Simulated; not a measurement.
# Te3Ru: one candidate of a structure search

The task: take a trial cell of Te3Ru to zero force and stress.

Program: an electronic-structure code. Level of theory: DFT PBE, scalar-relativistic, plane waves, PAW. These are calculated values, not measurements.

## (1) Starting point

Symmetry: P4/mmm, No. 123, tetragonal system. Conventional cell: a = 4.839 Å, b = 4.839 Å, c = 4.721 Å, α = 90.00°, β = 90.00°, γ = 90.00°. Around Te (site symmetry mmm) lie 8 Te at 3.38 to 3.42 Å and 4 Ru at 3.38 Å. Te (site symmetry 4/mmm) is surrounded by 8 Te at 3.38 Å and 4 Ru at 3.42 Å. Ru (site symmetry 4/mmm) is surrounded by 12 Te at 3.38 to 3.42 Å.

Coordinates:

```xyz
4
Lattice="4.8392 0.0000 0.0000 0.0000 4.8392 0.0000 0.0000 0.0000 4.7207" Properties=species:S:1:pos:R:3 pbc="T T T"
Te    0.0000    2.4196    2.3604
Te    2.4196    0.0000    2.3604
Te    2.4196    2.4196    0.0000
Ru    0.0000    0.0000    0.0000
```

Recipe of the guess: species swapped into a database cell of ZrCd3 (P4/mmm, No. 123), with Ru on the Zr sites and Te on the Cd sites. Lengths come from tabulated atomic sizes and are only a guess.

## (2) The guess as it stands, on a coarse mesh

File input.yaml:

```yaml
crystal:
  lattice:
    - [4.83920912, 0.0, 0.0]
    - [0.0, 4.83920912, 0.0]
    - [0.0, 0.0, 4.72072523]
  atoms:
    - { symbol: Te, position: [0.0, 0.5, 0.5] }
    - { symbol: Te, position: [0.5, 0.0, 0.5] }
    - { symbol: Te, position: [0.5, 0.5, 0.0] }
    - { symbol: Ru, position: [0.0, 0.0, 0.0] }
basis:
  ecutwfc: 420
kpoints:
  mp_grid: { grid: [4, 4, 4] }
hamiltonian:
  xc: pbe
scf:
  occupations: { method: gaussian, width: 0.1 }
  lower_state_search: "off"
output:
  forces: true
  stress: true
  eigenvalues: true
```

The run is started by

```console
dft run input.yaml --threads 1 --pin off --max-ram 2560MiB --backend cpu --events-out ev --progress --plain --runs-dir out
```

The log of the run (excerpt; [...] marks lines left out):

```text
Warning: RAYON_NUM_THREADS=1 ignored (pool sized by the plan → 1); use --threads N
[...]
Pseudopotentials: kind: paw
Pseudopotential: Te, paw, valence charge 16, recommended cutoff 420 eV (normal), Te.paw
Pseudopotential: Ru, paw, valence charge 16, recommended cutoff 420 eV (normal), Ru.paw
Functional definition: PBE
[...]
Crystal: 4 atoms, lattice volume = 110.550 Å³
Basis set: ecut = 420 eV, 2147 PW (Γ), exchange–correlation on 72×72×64 points (8 copies of the dense FFT grid, shifted against one another)
Bands: 39, of which v1, the nominal top of the filled ones, is band 32 counted from 1 (31 counted from 0)
Symmetry: 16 space group operations
Space group: P4/mmm (ITA 123), of the structure as read, at distance tolerance 4.8e-5 Å
k-points: 18 of 64
[...]
SCF iter   1: F=—  HF=-26814.575833 eV  |F-HF|=—  |Δ(HF+E_count)|=         —  Δρ=1.24e-2  dr2=3.00e-1  ethr=1.77e-3  ⟨swp⟩=6.8  Hψ=2795  notcnv=0
[...]
SCF iter   8: F=-26814.556511 eV  HF=-26814.556511 eV  |F-HF|=5.58e-9  |Δ(HF+E_count)|=   2.97e-9  Δρ=2.59e-6  dr2=1.12e-8  ethr=1.56e-10  ⟨swp⟩=4.1  Hψ=2213  notcnv=0
[...]
SCF converged after 8 iterations
Free energy (F): -26814.556511 eV
[...]
E sigma→0 (E₀):  -26814.539918 eV
Entropy (-TS):   -0.033186 eV (-8.296 meV/atom)
Fermi energy:    11.272409 eV
[...]
--- Forces (eV/Å), atoms counted from 1 ---
  atom   1  Te     0.00000000     0.00000000     0.00000000
  atom   2  Te    -0.00000000    -0.00000000     0.00000000
  atom   3  Te     0.00000000    -0.00000000     0.00000000
  atom   4  Ru    -0.00000000     0.00000000     0.00000000
[...]
--- Stress (GPa, compression-positive) ---
       -7.522112       0.000000       0.000000
        0.000000      -7.522112       0.000000
        0.000000       0.000000      -9.156693
  P = ⅓ Tr σ = -8.0670 GPa (-80.670 kbar)
--- Band table (eV; the first three rows and the last of 18) ---
[...]
```

It took 8.1 s on 1 thread of Arm Neoverse N1, shared host; peak memory 0.38 GiB.

From the probe: pressure -8.1 GPa, largest force 0.00 eV/Å, gap on this mesh none (metal). A guess like this is first relaxed loosely on the coarse mesh.

## (3) A loose first relaxation

input.yaml, as its differences from that of step 2:

```diff
@@ -23 +23,6 @@
   eigenvalues: true
+relax:
+  adjacent_minimum: "off"
+  f_tol: 0.04
+  max_steps: 70
+  cell: { stress_tol: 0.4 }
```

The run is started by

```console
dft run input.yaml --threads 1 --pin off --max-ram 2560MiB --backend cpu --events-out ev --progress --plain --runs-dir out
```

The log of the run:

```text
Warning: RAYON_NUM_THREADS=1 ignored (pool sized by the plan → 1); use --threads N
Engine: dft, aarch64-unknown-linux-gnu
Pseudopotentials: kind: paw
Pseudopotential: Te, paw, valence charge 16, recommended cutoff 420 eV (normal), Te.paw
Pseudopotential: Ru, paw, valence charge 16, recommended cutoff 420 eV (normal), Ru.paw
Functional definition: PBE
  parameter kappa = 0.804
  parameter beta = 0.06672455060314922
  exchange = pbe_x(kappa = kappa, mu = beta*pi^2/3)
  correlation = pbe_c(beta = beta)
Crystal: 4 atoms, lattice volume = 110.550 Å³
Basis set: ecut = 420 eV, 2147 PW (Γ), exchange–correlation on 72×72×64 points (8 copies of the dense FFT grid, shifted against one another)
Bands: 39, of which v1, the nominal top of the filled ones, is band 32 counted from 1 (31 counted from 0)
Symmetry: 16 space group operations
Space group: P4/mmm (ITA 123), of the structure as read, at distance tolerance 4.8e-5 Å
k-points: 18 of 64
Non-local potential: Te, projectors of the file, l = 0: 2, l = 1: 2, l = 2: 2, l = 3: 2
Non-local potential: Ru, projectors of the file, l = 0: 3, l = 1: 2, l = 2: 2, l = 3: 1
PAW form: soft (Blöchl's): semilocal exchange-correlation on the pseudo side does not see the compensation charge
PAW one-centre angular grid: Te, 590 points (default); XC on 64 Gauss nodes
PAW one-centre angular grid: Ru, 590 points (default); XC on 64 Gauss nodes
Initial density: superposition of atomic densities (neutral atoms: chi_scale 0, normalization atom), corrected by the library's trained network
Initial wavefunctions: pseudopotential atomic-orbital guess
Functional: x = pbe(κ = 0.804, μ = 0.2195149727645171), c = pbe(β = 0.06672455060314922)
SCF iter   1: F=—  HF=-26814.575833 eV  |F-HF|=—  |Δ(HF+E_count)|=         —  Δρ=1.24e-2  dr2=3.00e-1  ethr=1.77e-3  ⟨swp⟩=6.8  Hψ=2795  notcnv=0
preconditioner: auto → Kerker (q_TF=auto, 2.491 Å⁻¹)  [metal: Δε(μ)=0.043 eV  Ē_g=6.771 eV  σ=0.100 eV  W_gap=0.23  n_scr=26 (ndim 8)  ℏωp=18.0 eV  f_vac=0.000  D(μ)=5.40/eV (n_scr^D=56)]
SCF iter   2: F=—  HF=-26814.560629 eV  |F-HF|=—  |Δ(HF+E_count)|=   1.52e-2  Δρ=5.73e-3  dr2=6.81e-2  ethr=4.68e-4  ⟨swp⟩=1.1  Hψ=847  notcnv=0
SCF iter   3: F=—  HF=-26814.556462 eV  |F-HF|=—  |Δ(HF+E_count)|=   4.17e-3  Δρ=5.73e-4  dr2=5.45e-4  ethr=1.06e-4  ⟨swp⟩=1.1  Hψ=682  notcnv=0
SCF iter   4: F=—  HF=-26814.556519 eV  |F-HF|=—  |Δ(HF+E_count)|=   5.70e-5  Δρ=1.84e-4  dr2=3.78e-5  ethr=8.51e-7  ⟨swp⟩=2.0  Hψ=960  notcnv=0
SCF iter   5: F=—  HF=-26814.556510 eV  |F-HF|=—  |Δ(HF+E_count)|=   8.39e-6  Δρ=1.02e-4  dr2=8.74e-6  ethr=5.90e-8  ⟨swp⟩=2.3  Hψ=1231  notcnv=0
SCF iter   6: F=—  HF=-26814.556511 eV  |F-HF|=—  |Δ(HF+E_count)|=   7.62e-8  Δρ=2.51e-5  dr2=8.25e-7  ethr=1.37e-8  ⟨swp⟩=2.3  Hψ=971  notcnv=0
SCF iter   7: F=—  HF=-26814.556511 eV  |F-HF|=—  |Δ(HF+E_count)|=   1.77e-7  Δρ=1.11e-5  dr2=2.00e-7  ethr=1.56e-10  ⟨swp⟩=10.0  Hψ=3201  notcnv=0
SCF iter   8: F=-26814.556511 eV  HF=-26814.556511 eV  |F-HF|=5.58e-9  |Δ(HF+E_count)|=   2.97e-9  Δρ=2.59e-6  dr2=1.12e-8  ethr=1.56e-10  ⟨swp⟩=4.1  Hψ=2213  notcnv=0
SCF 1 converged in 8 iterations: F = -26814.556511 eV  dr2 = 1.12e-8
relax step   1: F+E_penalty+E_count = -26814.55651071 eV  Δ(F+E_penalty+E_count) = +0.000e0 eV  max|allowed force component| = 1.588e-29 eV/Å  Δτ_max = 0.0000 Å  P = -8.067 GPa  Ω = 110.550 Å³  (8 SCF iters, dr2 threshold 1.00e-7 eV, accepted)
Crystal: 4 atoms, lattice volume = 97.443 Å³
Basis set: ecut = 420 eV, 1887 PW (Γ), exchange–correlation on 72×72×64 points (8 copies of the dense FFT grid, shifted against one another)
Initial density: handed on by an earlier stage of this run
Initial wavefunctions: those handed on with the density
iter 1 solved again at ethr=8.05e-5 eV; its pass at ethr=3.10e-3 eV (dr2=5.15e-2 eV) is discarded
SCF iter   1: F=—  HF=-26815.040005 eV  |F-HF|=—  |Δ(HF+E_count)|=         —  Δρ=3.89e-3  dr2=5.13e-2  ethr=8.05e-5  ⟨swp⟩=1.1  Hψ=3976  notcnv=0
preconditioner: auto → Kerker (q_TF=auto, 2.544 Å⁻¹)  [metal: Δε(μ)=0.041 eV  Ē_g=7.342 eV  σ=0.100 eV  W_gap=0.23  n_scr=26 (ndim 8)  ℏωp=19.2 eV  f_vac=0.000  D(μ)=3.69/eV (n_scr^D=26)]
SCF iter   2: F=—  HF=-26815.036171 eV  |F-HF|=—  |Δ(HF+E_count)|=   3.83e-3  Δρ=2.64e-3  dr2=2.46e-2  ethr=8.02e-5  ⟨swp⟩=1.0  Hψ=702  notcnv=0
SCF iter   3: F=—  HF=-26815.032680 eV  |F-HF|=—  |Δ(HF+E_count)|=   3.49e-3  Δρ=3.82e-4  dr2=2.98e-4  ethr=3.85e-5  ⟨swp⟩=1.2  Hψ=706  notcnv=0
SCF iter   4: F=—  HF=-26815.032680 eV  |F-HF|=—  |Δ(HF+E_count)|=   1.30e-7  Δρ=9.35e-5  dr2=1.28e-5  ethr=4.66e-7  ⟨swp⟩=2.0  Hψ=928  notcnv=0
SCF iter   5: F=—  HF=-26815.032680 eV  |F-HF|=—  |Δ(HF+E_count)|=   2.92e-7  Δρ=3.47e-5  dr2=2.10e-6  ethr=2.00e-8  ⟨swp⟩=2.0  Hψ=1177  notcnv=0
SCF iter   6: F=-26815.032680 eV  HF=-26815.032680 eV  |F-HF|=8.92e-8  |Δ(HF+E_count)|=   1.53e-7  Δρ=1.33e-5  dr2=2.48e-7  ethr=6.25e-10  ⟨swp⟩=7.3  Hψ=3205  notcnv=0
SCF 2 converged in 6 iterations: F = -26815.032680 eV  dr2 = 2.48e-7
relax step   2: F+E_penalty+E_count = -26815.03267995 eV  Δ(F+E_penalty+E_count) = -4.762e-1 eV  max|allowed force component| = 2.840e-29 eV/Å  Δτ_max = 0.0000 Å  P = -2.383 GPa  Ω = 97.443 Å³  energy of the carried Pulay correction = +2.644e-3 eV  (6 SCF iters, dr2 threshold 4.00e-7 eV, accepted)
Crystal: 4 atoms, lattice volume = 92.022 Å³
Basis set: ecut = 420 eV, 1807 PW (Γ), exchange–correlation on 72×72×64 points (8 copies of the dense FFT grid, shifted against one another)
iter 1 solved again at ethr=2.93e-5 eV; its pass at ethr=3.10e-3 eV (dr2=1.87e-2 eV) is discarded
SCF iter   1: F=—  HF=-26815.131940 eV  |F-HF|=—  |Δ(HF+E_count)|=         —  Δρ=4.43e-3  dr2=1.85e-2  ethr=2.93e-5  ⟨swp⟩=2.0  Hψ=3928  notcnv=0
preconditioner: auto → Kerker (q_TF=auto, 2.568 Å⁻¹)  [metal: Δε(μ)=0.069 eV  Ē_g=7.634 eV  σ=0.100 eV  W_gap=0.36  n_scr=26 (ndim 8)  ℏωp=19.7 eV  f_vac=0.000  D(μ)=4.17/eV (n_scr^D=30)]
SCF iter   2: F=—  HF=-26815.130049 eV  |F-HF|=—  |Δ(HF+E_count)|=   1.89e-3  Δρ=2.61e-3  dr2=8.63e-3  ethr=2.89e-5  ⟨swp⟩=1.0  Hψ=702  notcnv=0
SCF iter   3: F=—  HF=-26815.128388 eV  |F-HF|=—  |Δ(HF+E_count)|=   1.66e-3  Δρ=4.01e-4  dr2=3.43e-4  ethr=1.35e-5  ⟨swp⟩=2.0  Hψ=818  notcnv=0
SCF iter   4: F=—  HF=-26815.128364 eV  |F-HF|=—  |Δ(HF+E_count)|=   2.36e-5  Δρ=9.91e-5  dr2=1.23e-5  ethr=5.36e-7  ⟨swp⟩=2.0  Hψ=903  notcnv=0
SCF iter   5: F=—  HF=-26815.128363 eV  |F-HF|=—  |Δ(HF+E_count)|=   1.18e-6  Δρ=3.35e-5  dr2=1.94e-6  ethr=1.93e-8  ⟨swp⟩=2.4  Hψ=1074  notcnv=0
SCF iter   6: F=-26815.128362 eV  HF=-26815.128363 eV  |F-HF|=6.47e-8  |Δ(HF+E_count)|=   2.15e-7  Δρ=1.08e-5  dr2=1.52e-7  ethr=6.25e-10  ⟨swp⟩=7.2  Hψ=3038  notcnv=0
SCF 3 converged in 6 iterations: F = -26815.128362 eV  dr2 = 1.52e-7
relax step   3: F+E_penalty+E_count = -26815.12836246 eV  Δ(F+E_penalty+E_count) = -9.568e-2 eV  max|allowed force component| = 7.494e-30 eV/Å  Δτ_max = 0.0000 Å  P = +1.887 GPa  Ω = 92.022 Å³  energy of the carried Pulay correction = +3.840e-3 eV  (6 SCF iters, dr2 threshold 4.00e-7 eV, accepted)
[... 11 lines left out ...]
relax step   4: F+E_penalty+E_count = -26815.30817056 eV  Δ(F+E_penalty+E_count) = -1.798e-1 eV  max|allowed force component| = 1.104e-29 eV/Å  Δτ_max = 0.0000 Å  P = +3.130 GPa  Ω = 90.333 Å³  energy of the carried Pulay correction = +4.229e-3 eV  (6 SCF iters, dr2 threshold 4.00e-7 eV, accepted)
[... 11 lines left out ...]
relax step   5: F+E_penalty+E_count = -26815.47389248 eV  Δ(F+E_penalty+E_count) = -1.657e-1 eV  max|allowed force component| = 7.297e-30 eV/Å  Δτ_max = 0.0000 Å  P = +4.308 GPa  Ω = 88.776 Å³  energy of the carried Pulay correction = +4.593e-3 eV  (6 SCF iters, dr2 threshold 4.00e-7 eV, accepted)
[... 12 lines left out ...]
relax step   6: F+E_penalty+E_count = -26815.75343414 eV  Δ(F+E_penalty+E_count) = -2.795e-1 eV  max|allowed force component| = 6.114e-30 eV/Å  Δτ_max = 0.0000 Å  P = +1.392 GPa  Ω = 91.194 Å³  energy of the carried Pulay correction = +4.040e-3 eV  (6 SCF iters, dr2 threshold 4.00e-7 eV, accepted)
[... 12 lines left out ...]
relax step   7: F+E_penalty+E_count = -26815.80830862 eV  Δ(F+E_penalty+E_count) = -5.487e-2 eV  max|allowed force component| = 8.086e-30 eV/Å  Δτ_max = 0.0000 Å  P = +1.564 GPa  Ω = 90.652 Å³  energy of the carried Pulay correction = +4.168e-3 eV  (6 SCF iters, dr2 threshold 4.00e-7 eV, accepted)
[... 12 lines left out ...]
relax step   8: F+E_penalty+E_count = -26815.81260251 eV  Δ(F+E_penalty+E_count) = -4.294e-3 eV  max|allowed force component| = 9.072e-30 eV/Å  Δτ_max = 0.0000 Å  P = -0.905 GPa  Ω = 93.356 Å³  energy of the carried Pulay correction = +3.558e-3 eV  (6 SCF iters, dr2 threshold 4.00e-7 eV, accepted)
[... 11 lines left out ...]
relax step   9: F+E_penalty+E_count = -26815.81657418 eV  Δ(F+E_penalty+E_count) = -3.972e-3 eV  max|allowed force component| = 4.930e-30 eV/Å  Δτ_max = 0.0000 Å  P = -0.005 GPa  Ω = 92.310 Å³  energy of the carried Pulay correction = +3.791e-3 eV  (6 SCF iters, dr2 threshold 4.00e-7 eV, accepted)
Basis set: ecut = 420 eV, 1835 PW (Γ), exchange–correlation on 72×72×48 points (8 copies of the dense FFT grid, shifted against one another)
Initial wavefunctions: pseudopotential atomic-orbital guess (no wavefunctions were taken with the density)
iter 1 solved again at ethr=1.73e-7 eV; its pass at ethr=3.10e-3 eV (dr2=1.11e-4 eV) is discarded
SCF iter   1: F=—  HF=-26815.816265 eV  |F-HF|=—  |Δ(HF+E_count)|=         —  Δρ=5.12e-4  dr2=1.33e-5  ethr=1.73e-7  ⟨swp⟩=3.8  Hψ=4473  notcnv=0
preconditioner: auto → Resta (q_TF=auto, 2.567 Å⁻¹)  ε∞=7.6  [insulator: Δε(μ)=0.122 eV  Ē_g=7.686 eV  σ=0.100 eV  W_gap=0.55  n_scr=30 (ndim 8)  ℏωp=19.7 eV  f_vac=0.000  D(μ)=3.37/eV (n_scr^D=30)  ε∞_Penn≈7.6]
SCF iter   2: F=—  HF=-26815.816803 eV  |F-HF|=—  |Δ(HF+E_count)|=   5.38e-4  Δρ=2.58e-4  dr2=2.96e-6  ethr=2.08e-8  ⟨swp⟩=2.0  Hψ=788  notcnv=0
SCF iter   3: F=—  HF=-26815.817003 eV  |F-HF|=—  |Δ(HF+E_count)|=   2.00e-4  Δρ=2.38e-5  dr2=5.68e-8  ethr=4.62e-9  ⟨swp⟩=2.0  Hψ=1276  notcnv=0
iter 4 did not close the SCF: its close was put off for the readings that it lacked (scf_convergence_deferred on its scf_iter line)
SCF iter   4: F=-26815.817005 eV  HF=-26815.817005 eV  |F-HF|=2.12e-9  |Δ(HF+E_count)|=   1.42e-6  Δρ=1.26e-6  dr2=4.45e-10  ethr=8.88e-11  ⟨swp⟩=2.0  Hψ=1033  notcnv=0
iter 5 did not close the SCF: its close was put off for the readings that it lacked (scf_convergence_deferred on its scf_iter line)
SCF iter   5: F=-26815.817005 eV  HF=-26815.817005 eV  |F-HF|=4.00e-11  |Δ(HF+E_count)|=   2.19e-9  Δρ=2.80e-7  dr2=3.05e-11  ethr=1.00e-12  ⟨swp⟩=2.4  Hψ=1291  notcnv=0
SCF iter   6: F=-26815.817005 eV  HF=-26815.817005 eV  |F-HF|=7.28e-12  |Δ(HF+E_count)|=  5.09e-11  Δρ=5.62e-8  dr2=1.74e-12  ethr=1.00e-12  ⟨swp⟩=2.6  Hψ=1968  notcnv=0
SCF 10 converged in 6 iterations: F = -26815.817005 eV  dr2 = 1.74e-12
relax step  10: F+E_penalty+E_count = -26815.81700469 eV  Δ(F+E_penalty+E_count) = -4.305e-4 eV  max|allowed force component| = 4.142e-30 eV/Å  Δτ_max = 0.0000 Å  P = +0.030 GPa  Ω = 92.310 Å³  stress off target by 1.68e-1 GPa  SCF on the basis re-selected at this cell (its energy is not comparable with the rows above)  (6 SCF iters)
basis re-selected at this cell: Δ(F+E_penalty+E_count) = -4.305e-4 eV, ΔP = +0.035 GPa vs the last step (what re-selecting the basis moved, of the pressure what is left beyond the Pulay correction that the steps carried, after the strain that the cell walked since its last selection, with what the two solves' SCF thresholds leave and, on support functions, any second-order correction that the steps lacked; it is no measure of the basis error at this ecutwfc). The dense FFT grid was sized anew with the basis: this SCF ran on 36×36×24 points, the steps before it on 36×36×32, so part of this shift can come from that change (see relax.cell in the input reference). This SCF's stress stands 1.68e-1 GPa from its target on what of the cell is left free (relax.cell.stress_tol is 4.00e-1 GPa) and its largest allowed force component is 4.14e-30 eV/Å (relax.f_tol is 4.00e-2 eV/Å): within both
SCF converged after 6 iterations
Free energy (F): -26815.817005 eV
Harris-Foulkes:  -26815.817005 eV  (|F-HF|=7.28e-12)
Internal energy: -26815.800132 eV  (E = F + TS)
E sigma→0 (E₀):  -26815.808568 eV
Entropy (-TS):   -0.016873 eV (-4.218 meV/atom)
Fermi energy:    14.465497 eV
--- Per-component energies (eV) ---
  E_band       = -728.061601
  E_kinetic    = 1058.409346
  E_local      = -4313.154167  (includes V_loc(G=0)·N_el)
  E_nonlocal   = -583.912832
  E_hartree    = 2511.964275
  E_xc         = -563.032712
  E_vxc        = -551.048909  (∫ρ·V_xc dr)
  E_paw        = -17448.551949  (= ΣΔE_a)
  E_vpaw       = -1362.282826  (= ΣTr[D̂ρ^β])
  E_aug_tail   = -0.000735  (compensation charges beyond the density's cutoff)
  E_ewald      = -7477.521358
  E_smearing   = -0.016873  (= −TS)
  E_closure    = 0.000000  (closes the sum)
  Σ components = -26815.817005   (vs F -26815.817005, Δ=0.00e0)
--- Forces (eV/Å), atoms counted from 1 ---
  atom   1  Te     0.00000000    -0.00000000     0.00000000
  atom   2  Te    -0.00000000    -0.00000000     0.00000000
  atom   3  Te     0.00000000    -0.00000000     0.00000000
  atom   4  Ru    -0.00000000     0.00000000     0.00000000
  max |Σ_I F_I| component: 5.52e-30 eV/Å
--- Stress (GPa, compression-positive) ---
        0.129221       0.000000       0.000000
        0.000000       0.129221       0.000000
        0.000000       0.000000      -0.168356
  P = ⅓ Tr σ = 0.0300 GPa (0.300 kbar)
--- Band table (eV; the first three rows and the last of 18) ---
  k-point 0: bands = ["-57.4123", "-27.4415", "-27.4415", "-27.4014", "-23.4477", "-23.4400", "-23.4318", "-23.4217", "-23.4217", "-23.1983", "-23.1945", "-23.1628", "-23.1628", "-23.1472", "-23.1472", "-23.1469", "-23.1380", "-23.1327", "-23.1274", "-0.5428", "2.6765", "4.6449", "7.6111", "7.6111", "12.0223", "12.0223", "12.3291", "12.8584", "12.8949", "13.8681", "13.8681", "13.9477", "15.4663", "15.7850", "17.6938", "18.2303", "18.2303", "18.8989", "18.9745"]
  k-point 1: bands = ["-57.4108", "-27.4394", "-27.4394", "-27.4283", "-23.4448", "-23.4388", "-23.4226", "-23.4226", "-23.4129", "-23.1820", "-23.1773", "-23.1721", "-23.1721", "-23.1512", "-23.1512", "-23.1472", "-23.1362", "-23.1324", "-23.1287", "0.2552", "3.3038", "4.5264", "8.3962", "8.3962", "9.7748", "11.6195", "11.6195", "11.6264", "13.0273", "13.1336", "14.5208", "14.7316", "14.7316", "14.8750", "15.5947", "15.5947", "16.8042", "19.2003", "21.7070"]
  k-point 2: bands = ["-57.4094", "-27.4550", "-27.4373", "-27.4373", "-23.4419", "-23.4376", "-23.4233", "-23.4233", "-23.3940", "-23.1816", "-23.1816", "-23.1667", "-23.1609", "-23.1553", "-23.1553", "-23.1475", "-23.1335", "-23.1320", "-23.1291", "2.3504", "2.5885", "4.2551", "9.2269", "9.8284", "9.8284", "9.9051", "10.4954", "11.3003", "11.3003", "12.6868", "12.6868", "13.4001", "14.8360", "15.0337", "16.6674", "16.6674", "17.9325", "18.9976", "18.9976"]
  k-point 17: bands = ["-57.4094", "-27.4543", "-27.4367", "-27.4367", "-23.4548", "-23.4385", "-23.4308", "-23.4308", "-23.3954", "-23.1821", "-23.1662", "-23.1617", "-23.1617", "-23.1574", "-23.1553", "-23.1394", "-23.1394", "-23.1265", "-23.1265", "3.0844", "3.3683", "3.3683", "6.8982", "7.9013", "7.9013", "10.1489", "13.0244", "13.2302", "13.4506", "13.4506", "13.5966", "14.3351", "14.8637", "15.5751", "15.5751", "16.1020", "16.4139", "20.1268", "20.1268"]
--- Relaxed structure (9 steps of the walk, 9 accepted, 1 SCFs on fresh bases) ---
  F+E_penalty+E_count = -26815.81700469 eV   max|allowed force component| = 4.142e-30 eV/Å   (the final SCF, on the basis selected at the relaxed cell)
  cell:  # Å, volume = 92.3105 Å³
    - [5.249343083869614, -2.9128646184058486e-33, 0.0]
    - [-2.9128646184058486e-33, 5.249343083869614, 0.0]
    - [0.0, 0.0, 3.349970657706396]
  atoms:
    - { symbol: Te, position: [-2.8342788553420665e-35, 0.5, 0.4999999999999999] }
    - { symbol: Te, position: [0.5, -1.875268491878727e-36, 0.4999999999999999] }
    - { symbol: Te, position: [0.5, 0.5, 0.0] }
    - { symbol: Ru, position: [2.555417685824345e-36, -6.315671086638114e-37, 0.0] }
```

Wall time 77 s (1 thread of Arm Neoverse N1, shared host); peak memory 0.39 GiB.

Step by step:

```csv
step,energy from step 1 (eV/cell),largest force component (eV/Å),pressure (GPa),volume (Å³)
1,0.0000,0.0000,-8.07,110.55
2,-0.4762,0.0000,-2.38,97.44
3,-0.5719,0.0000,1.89,92.02
4,-0.7517,0.0000,3.13,90.33
5,-0.9174,0.0000,4.31,88.78
6,-1.1969,0.0000,1.39,91.19
7,-1.2518,0.0000,1.56,90.65
8,-1.2561,0.0000,-0.91,93.36
9,-1.2601,0.0000,0.00,92.31
10,-1.2605,0.0000,0.03,92.31
```

Step 1 is the start. Step 10 repeats the geometry before it on a plane-wave basis chosen anew for that cell, so its energy need not be comparable with the rows above.

|  | before | after | change |
| --- | --- | --- | --- |
| a (Å) | 4.839 | 5.249 | +8.5 % |
| b (Å) | 4.839 | 5.249 | +8.5 % |
| c (Å) | 4.721 | 3.350 | -29.0 % |
| volume (Å³/atom) | 27.64 | 23.08 | -16.5 % |
| shortest distance (Å) | 3.380 | 3.114 | -7.9 % |
| space group (0.01 Å) | P4/mmm | P4/mmm | same |

Forces and stress were held to the start's 16 operations: a distortion of lower symmetry was not tested.

[end of part 1 of 2]
